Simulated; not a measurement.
# Os2Se: a trial structure relaxed, part 2 of 3

Aim: relax Os2Se from this start, 2H molybdenite type (P6_3/mmc, No. 194), and see where it ends.

DFT PBE, scalar-relativistic, plane waves, PAW.

## 3. Rough relaxation on the coarse mesh

Contents of input.yaml:

```yaml
crystal:
  lattice:
    - [3.0871126972, 0.0, 0.0]
    - [-1.5435563486, 2.6735180202, 0.0]
    - [0.0, 0.0, 12.0076024616]
  atoms:
    - { symbol: Os, position: [0.3333333333, 0.6666666667, 0.6275] }
    - { symbol: Os, position: [0.6666666667, 0.3333333333, 0.1275] }
    - { symbol: Os, position: [0.3333333333, 0.6666666667, 0.8725] }
    - { symbol: Os, position: [0.6666666667, 0.3333333333, 0.3725] }
    - { symbol: Se, position: [0.3333333333, 0.6666666667, 0.25] }
    - { symbol: Se, position: [0.6666666667, 0.3333333333, 0.75] }
basis:
  ecutwfc: 420
kpoints:
  mp_grid: { grid: [6, 6, 2] }
hamiltonian:
  xc: pbe
scf:
  occupations: { method: gaussian, width: 0.1 }
  lower_state_search: "off"
output:
  forces: true
  stress: true
  eigenvalues: true
relax:
  adjacent_minimum: "off"
  f_tol: 0.04
  max_steps: 70
  cell: { stress_tol: 0.4 }
```

Launch:

```sh
> dft run input.yaml --threads 1 --pin off --max-ram 2560MiB --backend cpu --events-out ev --progress --plain --runs-dir out
```

What it wrote:

```text
Warning: RAYON_NUM_THREADS=1 ignored (pool sized by the plan → 1); use --threads N
Engine: dft, aarch64-unknown-linux-gnu
Pseudopotentials: kind: paw
Pseudopotential: Os, paw, valence charge 16, recommended cutoff 420 eV (normal), Os.paw
Pseudopotential: Se, paw, valence charge 16, recommended cutoff 420 eV (normal), Se.paw
Functional definition: PBE
  parameter kappa = 0.804
  parameter beta = 0.06672455060314922
  exchange = pbe_x(kappa = kappa, mu = beta*pi^2/3)
  correlation = pbe_c(beta = beta)
Crystal: 6 atoms, lattice volume = 99.104 Å³
Basis set: ecut = 420 eV, 1913 PW (Γ), exchange–correlation on 48×48×162 points (8 copies of the dense FFT grid, shifted against one another)
Bands: 58, of which v1, the nominal top of the filled ones, is band 48 counted from 1 (47 counted from 0)
Symmetry: 24 space group operations
Space group: P63/mmc (ITA 194), of the structure as read, at distance tolerance 4.6e-5 Å
k-points: 14 of 72
Non-local potential: Os, projectors of the file, l = 0: 3, l = 1: 2, l = 2: 2, l = 3: 1
Non-local potential: Se, projectors of the file, l = 0: 2, l = 1: 2, l = 2: 3, l = 3: 1
PAW form: soft (Blöchl's): semilocal exchange-correlation on the pseudo side does not see the compensation charge
PAW one-centre angular grid: Os, 590 points (default); XC on 64 Gauss nodes
PAW one-centre angular grid: Se, 590 points (default); XC on 64 Gauss nodes
Initial density: superposition of atomic densities (neutral atoms: chi_scale 0, normalization atom), corrected by the library's trained network
Initial wavefunctions: pseudopotential atomic-orbital guess
Functional: x = pbe(κ = 0.804, μ = 0.2195149727645171), c = pbe(β = 0.06672455060314922)
SCF iter   1: F=—  HF=-56466.225080 eV  |F-HF|=—  |Δ(HF+E_count)|=         —  Δρ=1.27e-2  dr2=1.64e-1  ethr=1.77e-3  ⟨swp⟩=5.7  Hψ=2850  notcnv=0  defer=3
preconditioner: auto → Kerker (q_TF=auto, 2.714 Å⁻¹)  [metal: Δε(μ)=0.009 eV  Ē_g=7.983 eV  σ=0.100 eV  W_gap=0.05  n_scr=40 (ndim 8)  ℏωp=24.7 eV  f_vac=0.000  D(μ)=1.22/eV (n_scr^D=4)]
SCF iter   2: F=—  HF=-56466.196038 eV  |F-HF|=—  |Δ(HF+E_count)|=   2.90e-2  Δρ=7.24e-3  dr2=6.46e-2  ethr=1.71e-4  ⟨swp⟩=1.2  Hψ=942  notcnv=0  defer=5
SCF iter   3: F=—  HF=-56466.179248 eV  |F-HF|=—  |Δ(HF+E_count)|=   1.68e-2  Δρ=1.26e-3  dr2=1.57e-3  ethr=6.73e-5  ⟨swp⟩=2.0  Hψ=1054  notcnv=0  defer=5
SCF iter   4: F=—  HF=-56466.178934 eV  |F-HF|=—  |Δ(HF+E_count)|=   3.13e-4  Δρ=5.17e-4  dr2=3.19e-4  ethr=1.64e-6  ⟨swp⟩=2.0  Hψ=1354  notcnv=0  defer=5
SCF iter   5: F=—  HF=-56466.178844 eV  |F-HF|=—  |Δ(HF+E_count)|=   9.01e-5  Δρ=1.63e-4  dr2=3.68e-5  ethr=3.33e-7  ⟨swp⟩=2.0  Hψ=1360  notcnv=0  defer=5
SCF iter   6: F=—  HF=-56466.178833 eV  |F-HF|=—  |Δ(HF+E_count)|=   1.09e-5  Δρ=4.27e-5  dr2=4.82e-6  ethr=3.84e-8  ⟨swp⟩=2.0  Hψ=1389  notcnv=0  defer=5
SCF iter   7: F=—  HF=-56466.178833 eV  |F-HF|=—  |Δ(HF+E_count)|=   3.23e-7  Δρ=1.00e-5  dr2=3.75e-7  ethr=5.02e-9  ⟨swp⟩=2.0  Hψ=1029  notcnv=0  defer=5
SCF iter   8: F=-56466.178833 eV  HF=-56466.178833 eV  |F-HF|=2.20e-8  |Δ(HF+E_count)|=   5.67e-8  Δρ=2.58e-6  dr2=2.75e-8  ethr=1.04e-10  ⟨swp⟩=9.6  Hψ=2984  notcnv=0
SCF 1 converged in 8 iterations: F = -56466.178833 eV  dr2 = 2.75e-8
relax step   1: F+E_penalty+E_count = -56466.17883296 eV  Δ(F+E_penalty+E_count) = +0.000e0 eV  max|allowed force component| = 5.440e0 eV/Å  Δτ_max = 0.0000 Å  P = +19.340 GPa  Ω = 99.104 Å³  (8 SCF iters, dr2 threshold 1.00e-7 eV, accepted)
Crystal: 6 atoms, lattice volume = 97.732 Å³
Basis set: ecut = 420 eV, 1887 PW (Γ), exchange–correlation on 48×48×162 points (8 copies of the dense FFT grid, shifted against one another)
Initial density: handed on by an earlier stage of this run
Initial wavefunctions: those handed on with the density
iter 1 solved again at ethr=1.68e-3 eV; its pass at ethr=3.10e-3 eV (dr2=1.61e0 eV) is discarded
SCF iter   1: F=—  HF=-56469.306197 eV  |F-HF|=—  |Δ(HF+E_count)|=         —  Δρ=2.35e-2  dr2=1.62e0  ethr=1.68e-3  ⟨swp⟩=1.2  Hψ=3975  notcnv=0
preconditioner: auto → Kerker (q_TF=auto, 2.720 Å⁻¹)  [metal: Δε(μ)=0.016 eV  Ē_g=7.363 eV  σ=0.100 eV  W_gap=0.09  n_scr=40 (ndim 8)  ℏωp=24.9 eV  f_vac=0.000  D(μ)=3.07/eV (n_scr^D=14)]
SCF iter   2: F=—  HF=-56469.153823 eV  |F-HF|=—  |Δ(HF+E_count)|=   1.52e-1  Δρ=1.47e-2  dr2=7.77e-1  ethr=1.68e-3  ⟨swp⟩=1.4  Hψ=827  notcnv=0
SCF iter   3: F=—  HF=-56469.018181 eV  |F-HF|=—  |Δ(HF+E_count)|=   1.36e-1  Δρ=3.13e-3  dr2=2.39e-2  ethr=8.09e-4  ⟨swp⟩=2.3  Hψ=1186  notcnv=0  defer=15
SCF iter   4: F=—  HF=-56469.008953 eV  |F-HF|=—  |Δ(HF+E_count)|=   9.23e-3  Δρ=2.28e-3  dr2=5.17e-3  ethr=2.49e-5  ⟨swp⟩=2.0  Hψ=1388  notcnv=0  defer=15
SCF iter   5: F=—  HF=-56469.008034 eV  |F-HF|=—  |Δ(HF+E_count)|=   9.19e-4  Δρ=3.82e-4  dr2=2.27e-4  ethr=5.38e-6  ⟨swp⟩=2.1  Hψ=1071  notcnv=0  defer=15
SCF iter   6: F=—  HF=-56469.008038 eV  |F-HF|=—  |Δ(HF+E_count)|=   3.73e-6  Δρ=1.34e-4  dr2=1.95e-5  ethr=2.36e-7  ⟨swp⟩=2.0  Hψ=1043  notcnv=0  defer=15
SCF iter   7: F=-56469.008039 eV  HF=-56469.008039 eV  |F-HF|=9.49e-8  |Δ(HF+E_count)|=   1.63e-6  Δρ=2.60e-5  dr2=5.56e-7  ethr=6.25e-10  ⟨swp⟩=8.3  Hψ=4053  notcnv=0
SCF 2 converged in 7 iterations: F = -56469.008039 eV  dr2 = 5.56e-7
relax step   2: F+E_penalty+E_count = -56469.00803937 eV  Δ(F+E_penalty+E_count) = -2.829e0 eV  max|allowed force component| = 2.440e0 eV/Å  Δτ_max = 0.1943 Å  P = -2.082 GPa  Ω = 97.732 Å³  energy of the carried Pulay correction = +4.721e-4 eV  (7 SCF iters, dr2 threshold 6.00e-7 eV, accepted)
Crystal: 6 atoms, lattice volume = 88.220 Å³
Basis set: ecut = 420 eV, 1683 PW (Γ), exchange–correlation on 48×48×162 points (8 copies of the dense FFT grid, shifted against one another)
iter 1 solved again at ethr=2.16e-3 eV; its pass at ethr=3.10e-3 eV (dr2=2.07e0 eV) is discarded
SCF iter   1: F=—  HF=-56470.811221 eV  |F-HF|=—  |Δ(HF+E_count)|=         —  Δρ=2.69e-2  dr2=2.09e0  ethr=2.16e-3  ⟨swp⟩=1.0  Hψ=3558  notcnv=0
preconditioner: auto → Kerker (q_TF=auto, 2.767 Å⁻¹)  [metal: Δε(μ)=0.059 eV  Ē_g=7.776 eV  σ=0.100 eV  W_gap=0.32  n_scr=40 (ndim 8)  ℏωp=26.2 eV  f_vac=0.000  D(μ)=7.62/eV (n_scr^D=80)]
SCF iter   2: F=—  HF=-56470.606623 eV  |F-HF|=—  |Δ(HF+E_count)|=   2.05e-1  Δρ=1.65e-2  dr2=1.02e0  ethr=2.16e-3  ⟨swp⟩=1.0  Hψ=812  notcnv=0
SCF iter   3: F=—  HF=-56470.418041 eV  |F-HF|=—  |Δ(HF+E_count)|=   1.89e-1  Δρ=3.90e-3  dr2=2.17e-2  ethr=1.06e-3  ⟨swp⟩=2.3  Hψ=1204  notcnv=0  defer=9
SCF iter   4: F=—  HF=-56470.415106 eV  |F-HF|=—  |Δ(HF+E_count)|=   2.94e-3  Δρ=1.06e-3  dr2=1.16e-3  ethr=2.26e-5  ⟨swp⟩=2.0  Hψ=1451  notcnv=0  defer=20
SCF iter   5: F=—  HF=-56470.413222 eV  |F-HF|=—  |Δ(HF+E_count)|=   1.88e-3  Δρ=5.02e-4  dr2=2.28e-4  ethr=1.21e-6  ⟨swp⟩=2.0  Hψ=1394  notcnv=0  defer=20
SCF iter   6: F=—  HF=-56470.413229 eV  |F-HF|=—  |Δ(HF+E_count)|=   6.87e-6  Δρ=1.32e-4  dr2=1.44e-5  ethr=2.37e-7  ⟨swp⟩=2.4  Hψ=1219  notcnv=0  defer=20
SCF iter   7: F=—  HF=-56470.413229 eV  |F-HF|=—  |Δ(HF+E_count)|=   4.08e-7  Δρ=3.04e-5  dr2=6.97e-7  ethr=1.50e-8  ⟨swp⟩=2.0  Hψ=1262  notcnv=0  defer=20
SCF iter   8: F=-56470.413230 eV  HF=-56470.413230 eV  |F-HF|=2.20e-9  |Δ(HF+E_count)|=   9.27e-8  Δρ=5.37e-6  dr2=1.76e-8  ethr=6.25e-10  ⟨swp⟩=8.1  Hψ=3071  notcnv=0
SCF 3 converged in 8 iterations: F = -56470.413230 eV  dr2 = 1.76e-8
relax step   3: F+E_penalty+E_count = -56470.41322952 eV  Δ(F+E_penalty+E_count) = -1.405e0 eV  max|allowed force component| = 1.746e0 eV/Å  Δτ_max = 0.1948 Å  P = +13.885 GPa  Ω = 88.220 Å³  energy of the carried Pulay correction = +3.934e-3 eV  (8 SCF iters, dr2 threshold 6.00e-7 eV, accepted)
[... 12 lines left out ...]
relax step   4: F+E_penalty+E_count = -56471.34687837 eV  Δ(F+E_penalty+E_count) = -9.336e-1 eV  max|allowed force component| = 1.283e0 eV/Å  Δτ_max = 0.1804 Å  P = +35.308 GPa  Ω = 83.075 Å³  energy of the carried Pulay correction = +5.958e-3 eV  (7 SCF iters, dr2 threshold 6.00e-7 eV, accepted)
[... 12 lines left out ...]
relax step   5: F+E_penalty+E_count = -56472.34355767 eV  Δ(F+E_penalty+E_count) = -9.967e-1 eV  max|allowed force component| = 9.499e-1 eV/Å  Δτ_max = 0.0280 Å  P = +10.481 GPa  Ω = 87.888 Å³  energy of the carried Pulay correction = +4.061e-3 eV  (7 SCF iters, dr2 threshold 6.00e-7 eV, accepted)
[... 11 lines left out ...]
relax step   6: F+E_penalty+E_count = -56472.60348585 eV  Δ(F+E_penalty+E_count) = -2.599e-1 eV  max|allowed force component| = 2.406e-1 eV/Å  Δτ_max = 0.0577 Å  P = +3.217 GPa  Ω = 91.014 Å³  energy of the carried Pulay correction = +2.881e-3 eV  (6 SCF iters, dr2 threshold 6.00e-7 eV, accepted)
[... 10 lines left out ...]
relax step   7: F+E_penalty+E_count = -56472.61580730 eV  Δ(F+E_penalty+E_count) = -1.232e-2 eV  max|allowed force component| = 2.615e-2 eV/Å  Δτ_max = 0.0044 Å  P = -0.912 GPa  Ω = 92.384 Å³  energy of the carried Pulay correction = +2.376e-3 eV  (6 SCF iters, dr2 threshold 6.00e-7 eV, accepted)
[... 11 lines left out ...]
relax step   8: F+E_penalty+E_count = -56472.61733798 eV  Δ(F+E_penalty+E_count) = -1.531e-3 eV  max|allowed force component| = 3.437e-3 eV/Å  Δτ_max = 0.0013 Å  P = -0.020 GPa  Ω = 92.000 Å³  energy of the carried Pulay correction = +2.517e-3 eV  (6 SCF iters, dr2 threshold 6.00e-7 eV, accepted)
Basis set: ecut = 420 eV, 1795 PW (Γ), exchange–correlation on 40×40×180 points (8 copies of the dense FFT grid, shifted against one another)
Initial wavefunctions: pseudopotential atomic-orbital guess (no wavefunctions were taken with the density)
iter 1 solved again at ethr=7.60e-8 eV; its pass at ethr=3.10e-3 eV (dr2=7.29e-5 eV) is discarded
SCF iter   1: F=—  HF=-56472.614277 eV  |F-HF|=—  |Δ(HF+E_count)|=         —  Δρ=7.96e-4  dr2=2.23e-5  ethr=7.60e-8  ⟨swp⟩=3.0  Hψ=4656  notcnv=0
preconditioner: auto → Kerker (q_TF=auto, 2.748 Å⁻¹)  [metal: Δε(μ)=0.030 eV  Ē_g=7.129 eV  σ=0.100 eV  W_gap=0.17  n_scr=40 (ndim 8)  ℏωp=25.7 eV  f_vac=0.000  D(μ)=3.90/eV (n_scr^D=40)]
SCF iter   2: F=—  HF=-56472.614918 eV  |F-HF|=—  |Δ(HF+E_count)|=   6.42e-4  Δρ=4.07e-4  dr2=5.86e-6  ethr=2.32e-8  ⟨swp⟩=1.0  Hψ=812  notcnv=0
SCF iter   3: F=—  HF=-56472.615157 eV  |F-HF|=—  |Δ(HF+E_count)|=   2.39e-4  Δρ=1.53e-5  dr2=3.42e-8  ethr=6.10e-9  ⟨swp⟩=2.0  Hψ=1481  notcnv=0
SCF iter   4: F=—  HF=-56472.615157 eV  |F-HF|=—  |Δ(HF+E_count)|=   1.61e-7  Δρ=4.17e-6  dr2=6.24e-9  ethr=3.57e-11  ⟨swp⟩=2.0  Hψ=1391  notcnv=0
iter 5 did not close the SCF: its close was put off for the readings that it lacked (scf_convergence_deferred on its scf_iter line)
SCF iter   5: F=-56472.615157 eV  HF=-56472.615157 eV  |F-HF|=5.82e-11  |Δ(HF+E_count)|=   2.01e-9  Δρ=8.02e-7  dr2=3.66e-10  ethr=6.50e-12  ⟨swp⟩=2.6  Hψ=1446  notcnv=0
SCF iter   6: F=-56472.615157 eV  HF=-56472.615157 eV  |F-HF|=7.28e-12  |Δ(HF+E_count)|=  1.24e-10  Δρ=1.09e-7  dr2=1.84e-11  ethr=1.00e-12  ⟨swp⟩=2.0  Hψ=2277  notcnv=0
SCF 9 converged in 6 iterations: F = -56472.615157 eV  dr2 = 1.84e-11
relax step   9: F+E_penalty+E_count = -56472.61515730 eV  Δ(F+E_penalty+E_count) = +2.181e-3 eV  max|allowed force component| = 3.854e-3 eV/Å  Δτ_max = 0.0000 Å  P = +0.008 GPa  Ω = 92.000 Å³  stress off target by 4.35e-2 GPa  SCF on the basis re-selected at this cell (its energy is not comparable with the rows above)  (6 SCF iters)
basis re-selected at this cell: Δ(F+E_penalty+E_count) = +2.181e-3 eV, ΔP = +0.028 GPa vs the last step (what re-selecting the basis moved, of the pressure what is left beyond the Pulay correction that the steps carried, after the strain that the cell walked since its last selection, with what the two solves' SCF thresholds leave and, on support functions, any second-order correction that the steps lacked; it is no measure of the basis error at this ecutwfc). The dense FFT grid was sized anew with the basis: this SCF ran on 20×20×90 points, the steps before it on 24×24×81, so part of this shift can come from that change (see relax.cell in the input reference). This SCF's stress stands 4.35e-2 GPa from its target on what of the cell is left free (relax.cell.stress_tol is 4.00e-1 GPa) and its largest allowed force component is 3.85e-3 eV/Å (relax.f_tol is 4.00e-2 eV/Å): within both
SCF converged after 6 iterations
Free energy (F): -56472.615157 eV
Harris-Foulkes:  -56472.615157 eV  (|F-HF|=7.28e-12)
Internal energy: -56472.595665 eV  (E = F + TS)
E sigma→0 (E₀):  -56472.605411 eV
Entropy (-TS):   -0.019492 eV (-3.249 meV/atom)
Fermi energy:    21.440996 eV
--- Per-component energies (eV) ---
  E_band       = -937.428961
  E_kinetic    = 2488.398763
  E_local      = -7100.546817  (includes V_loc(G=0)·N_el)
  E_nonlocal   = -1195.221074
  E_hartree    = 3304.092682
  E_xc         = -1275.345434
  E_vxc        = -1332.810767  (∫ρ·V_xc dr)
  E_paw        = -39872.320405  (= ΣΔE_a)
  E_vpaw       = -405.432956  (= ΣTr[D̂ρ^β])
  E_aug_tail   = -0.001397  (compensation charges beyond the density's cutoff)
  E_ewald      = -12821.651981
  E_smearing   = -0.019492  (= −TS)
  E_closure    = 0.000000  (closes the sum)
  Σ components = -56472.615157   (vs F -56472.615157, Δ=0.00e0)
--- Forces (eV/Å), atoms counted from 1 ---
  atom   1  Os     0.00000000     0.00000000     0.00385404
  atom   2  Os    -0.00000000    -0.00000000     0.00385404
  atom   3  Os    -0.00000000     0.00000000    -0.00385404
  atom   4  Os     0.00000000    -0.00000000    -0.00385404
  atom   5  Se     0.00000000    -0.00000000     0.00000000
  atom   6  Se     0.00000000     0.00000000     0.00000000
  max |Σ_I F_I| component: 1.62e-17 eV/Å
--- Stress (GPa, compression-positive) ---
        0.034202       0.000000       0.000000
        0.000000       0.034202       0.000000
        0.000000       0.000000      -0.043534
  P = ⅓ Tr σ = 0.0083 GPa (0.083 kbar)
--- Band table (eV; the first three rows and the last of 14) ---
  k-point 0: bands = ["-65.1353", "-65.1353", "-65.0584", "-65.0584", "-27.7864", "-27.7864", "-27.7608", "-27.7608", "-27.7608", "-27.7608", "-27.7445", "-27.7445", "-27.7445", "-27.7445", "-24.9139", "-24.9128", "-24.3442", "-24.3442", "-24.3441", "-24.3441", "-24.2619", "-24.2606", "-24.2072", "-24.2072", "-24.2072", "-24.2072", "4.2043", "4.2817", "11.1318", "12.7123", "12.9241", "14.4095", "15.6326", "16.4432", "18.2738", "18.2738", "18.3559", "18.3559", "18.5007", "18.5007", "18.5216", "18.5216", "19.2895", "19.5253", "20.4459", "20.4459", "20.7440", "20.7440", "22.1748", "22.1748", "22.4001", "22.4001", "22.7868", "24.4666", "24.4666", "24.6259", "24.6259", "25.9469"]
  k-point 1: bands = ["-65.1353", "-65.1353", "-65.0584", "-65.0584", "-27.7864", "-27.7864", "-27.7608", "-27.7608", "-27.7608", "-27.7608", "-27.7445", "-27.7445", "-27.7445", "-27.7445", "-24.9134", "-24.9134", "-24.3442", "-24.3442", "-24.3442", "-24.3442", "-24.2613", "-24.2613", "-24.2072", "-24.2072", "-24.2072", "-24.2072", "4.2424", "4.2424", "11.6079", "11.6079", "14.0342", "14.0342", "15.9503", "15.9503", "18.3129", "18.3129", "18.3129", "18.3129", "18.5117", "18.5117", "18.5117", "18.5117", "19.3731", "19.3731", "20.5874", "20.5874", "20.5874", "20.5874", "22.2961", "22.2961", "22.2961", "22.2961", "24.1200", "24.1200", "24.5459", "24.5459", "24.5459", "24.5459"]
  k-point 2: bands = ["-65.1229", "-65.1229", "-65.0551", "-65.0551", "-27.7836", "-27.7836", "-27.7633", "-27.7632", "-27.7614", "-27.7614", "-27.7446", "-27.7446", "-27.7390", "-27.7390", "-24.8805", "-24.8792", "-24.5109", "-24.5107", "-24.3843", "-24.3841", "-24.3123", "-24.3122", "-24.2317", "-24.2305", "-24.2253", "-24.2252", "4.7953", "4.8499", "12.0103", "13.3146", "13.7648", "15.2163", "15.9569", "16.2884", "17.5427", "17.8297", "18.0396", "18.3319", "18.4329", "18.7623", "18.7993", "18.9561", "18.9807", "19.1498", "19.1761", "20.2496", "20.4288", "20.7166", "21.4311", "21.5567", "21.9048", "22.2069", "22.4973", "23.5200", "23.9247", "24.1456", "24.2067", "27.9451"]
  k-point 13: bands = ["-65.0615", "-65.0615", "-65.0615", "-65.0615", "-27.7732", "-27.7732", "-27.7680", "-27.7680", "-27.7673", "-27.7673", "-27.7328", "-27.7328", "-27.7324", "-27.7324", "-24.7882", "-24.7882", "-24.7873", "-24.7873", "-24.7336", "-24.7336", "-24.4761", "-24.4761", "-24.3363", "-24.3363", "-24.3351", "-24.3351", "8.4523", "8.4523", "14.3695", "14.3695", "14.5117", "14.5117", "15.7171", "15.7171", "16.2592", "16.2592", "16.5695", "16.5695", "17.2600", "17.2600", "17.9851", "17.9851", "19.2471", "19.2471", "19.7535", "19.7535", "21.5139", "21.5139", "21.6912", "21.6912", "22.6776", "22.6776", "23.0339", "23.0339", "25.3897", "25.3897", "27.7377", "27.7377"]
--- Relaxed structure (8 steps of the walk, 8 accepted, 1 SCFs on fresh bases) ---
  F+E_penalty+E_count = -56472.61515730 eV   max|allowed force component| = 3.854e-3 eV/Å   (the final SCF, on the basis selected at the relaxed cell)
  cell:  # Å, volume = 92.0000 Å³
    - [2.858425268102742, 1.1777156380582359e-33, 0.0]
    - [-1.429212634051371, 2.4754688969963192, 0.0]
    - [0.0, 0.0, 13.001797974023933]
  atoms:
    - { symbol: Os, position: [0.3333333333333333, 0.6666666666666666, 0.5780783150933404] }
    - { symbol: Os, position: [0.6666666666666666, 0.3333333333333333, 0.0780783150933405] }
    - { symbol: Os, position: [0.3333333333333333, 0.6666666666666666, 0.9219216849066597] }
    - { symbol: Os, position: [0.6666666666666666, 0.3333333333333333, 0.42192168490665943] }
    - { symbol: Se, position: [0.3333333333333333, 0.6666666666666666, 0.24999999999999997] }
    - { symbol: Se, position: [0.6666666666666666, 0.3333333333333333, 0.7499999999999999] }
```

Run time: 53 s. Hardware: 1 thread of Arm Neoverse V1, shared host; peak memory 0.4 GiB.

Step by step:

```csv
step,energy from step 1 (eV/cell),largest force component (eV/Å),pressure (GPa),volume (Å³)
1,0.0000,5.4397,19.34,99.10
2,-2.8292,2.4397,-2.08,97.73
3,-4.2344,1.7457,13.89,88.22
4,-5.1680,1.2827,35.31,83.07
5,-6.1647,0.9499,10.48,87.89
6,-6.4247,0.2406,3.22,91.01
7,-6.4370,0.0262,-0.91,92.38
8,-6.4385,0.0034,-0.02,92.00
9,-6.4363,0.0039,0.01,92.00
```

Step 1 is the start. Step 9 repeats the geometry before it on a plane-wave basis chosen anew for that cell, so its energy need not be comparable with the rows above.

|  | before | after | change |
| --- | --- | --- | --- |
| a (Å) | 3.087 | 2.858 | -7.4 % |
| b (Å) | 3.087 | 2.858 | -7.4 % |
| c (Å) | 12.008 | 13.002 | +8.3 % |
| volume (Å³/atom) | 16.52 | 15.33 | -7.2 % |
| shortest distance (Å) | 2.311 | 2.616 | +13.2 % |
| space group (0.01 Å) | P6_3/mmc | P6_3/mmc | same |

The run keeps the 24 symmetry operations of the start, so it could not have lowered the symmetry.

[end of part 2 of 3]
